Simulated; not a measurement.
# GaH₂ (doublet): inputs that go wrong at distance Ga1–H2 = 1.457 Å

2 inputs are run for GaH₂ (doublet) as typed; the log has to tell whether the result can be used and what must change.

Program: an electronic-structure code, Gaussian basis. Level of theory: the settings change from run to run. These are calculated values, not measurements.

17 further runs of the same task are left out: 5 for a known fault of the program, 10 that didn't finish, 2 set aside as unsound or not needed.

### Step 1. The system

The geometry derives from a PBE0/def2-TZVP stationary point (not a proven minimum). One bond is set to the value named and the two fragments are kept rigid. No spin-orbit coupling is included. The filled d shell of Ga may be among the frozen orbitals whatever the setting's name suggests; the logs give the count.

3 atoms, charge 0, spin multiplicity 2.

Atoms are counted from 1 here; the program's logs count them from 0.

Bond lengths: Ga1–H2 1.457 Å, Ga1–H3 1.593 Å. Angles: H2–Ga1–H3 120.5°.

Geometry (Å):

```xyz
3
charge 0, multiplicity 2
Ga    0.0000   -0.0213   -0.0017
H     0.0000    0.7021   -1.2664
H     0.0000    0.7698    1.3814
```

### Step 2. Try 1

in.yaml

```yaml
crystal:
  periodic: [false, false, false]
  atoms:
    - {symbol: Ga, position_ang: [0.000000, -0.021278, -0.001663]}
    - {symbol: H, position_ang: [0.000000, 0.702095, -1.266408]}
    - {symbol: H, position_ang: [0.000000, 0.769796, 1.381449]}
basis:
  gaussian: {orbitals: aug-cc-pVDZ}
magnetization: {spin_polarized: false, initial_magnetization: 1}
correlation: {method: sc_nevpt2, electrons: outside_noble_gas}
output: {forces: true}
```

The run is started by

```sh
dft run in.yaml --threads 1 --pin off --events-out ev --progress --plain --max-ram 2393MiB
```

What it wrote:

```text
Error: this correlation method needs an active space: name one as the reference
```

It took 0.03 s on 1 thread of AMD EPYC 9R45, shared host.

Diagnosis: The run was refused. This method needs an active space and has none. To mend it, add an active_space block.

### Step 3. Try 2

in.yaml

```yaml
crystal:
  periodic: [false, false, false]
  atoms:
    - {symbol: Ga, position_ang: [0.000000, -0.021278, -0.001663]}
    - {symbol: H, position_ang: [0.000000, 0.702095, -1.266408]}
    - {symbol: H, position_ang: [0.000000, 0.769796, 1.381449]}
basis:
  gaussian: {orbitals: aug-cc-pVDZ, fitting: {mean_field: def2-universal-jkfit}}
magnetization: {spin_polarized: false, initial_magnetization: 2}
correlation: {active_space: {window: {electrons: 3, orbitals: 3}}}
```

Launched as before.

What it wrote:

```text
Error: a molecule whose nuclei and cores have a total charge of 33 cannot have a net charge of 0 together with 2 unpaired electrons
```

Wall time 0.03 s (1 thread of AMD EPYC 9R45, shared host).

**Diagnosis.** The run was refused. The number of unpaired electrons doesn't fit the electron count. Cure: make charge and initial_magnetization agree.

### Step 4. Summary

| try | level | ended | cause | time |
| --- | --- | --- | --- | --- |
| 1 | 'sc_nevpt2'/aug-cc-pVDZ | refused | this method needs an active space and has none | 0.03 s |
| 2 | CASSCF(3,3)/aug-cc-pVDZ | refused | the number of unpaired electrons doesn't fit the electron count | 0.03 s |

2 refused.
